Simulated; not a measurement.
# Cu3Rh: the cost of one run

Method: DFT PBE, scalar-relativistic, plane waves, PAW.

### 1 The system as given

Symmetry: Im-3m, No. 229, cubic system. The conventional cell has a = 5.005 Å, b = 5.005 Å, c = 5.005 Å, α = 90.00°, β = 90.00°, γ = 90.00°. Cu (site symmetry 4/mmm) has 4 Cu at 2.50 Å and 2 Rh at 2.50 Å as nearest neighbours. Around Rh (site symmetry m-3m) lie 6 Cu at 2.50 Å.

Structure file:

```
Cu Rh
1.0
    -2.50246    2.50246    2.50246
     2.50246   -2.50246    2.50246
     2.50246    2.50246   -2.50246
Cu Rh
3 1
Cartesian
  2.5025 0.0000 0.0000
  0.0000 2.5025 0.0000
  0.0000 0.0000 2.5025
  0.0000 0.0000 0.0000
```

Recipe of the guess: random cell by space group and Wyckoff sites (Im-3m, No. 229). Lengths come from tabulated atomic sizes and are only a guess.

### 2 Probe: one point on a coarse mesh

The input, input.yaml:

```yaml
crystal:
  lattice:
    - [-2.50245973, 2.50245973, 2.50245973]
    - [2.50245973, -2.50245973, 2.50245973]
    - [2.50245973, 2.50245973, -2.50245973]
  atoms:
    - { symbol: Cu, position: [0.0, 0.5, 0.5] }
    - { symbol: Cu, position: [0.5, 0.0, 0.5] }
    - { symbol: Cu, position: [0.5, 0.5, 0.0] }
    - { symbol: Rh, position: [0.0, 0.0, 0.0] }
basis:
  ecutwfc: 420
kpoints:
  mp_grid: { grid: [6, 6, 6] }
hamiltonian:
  xc: pbe
scf:
  occupations: { method: gaussian, width: 0.1 }
  lower_state_search: "off"
output:
  forces: true
  stress: true
  eigenvalues: true
```

Launch:

```
$ dft run input.yaml --threads 1 --pin off --max-ram 2560MiB --backend cpu --events-out ev --progress --plain --runs-dir out
```

Q: Estimate wall time and peak memory on 1 thread of Intel Xeon 6975P-C (Granite Rapids), shared host.

About 1.1 s, with a peak of 0.38 GiB.
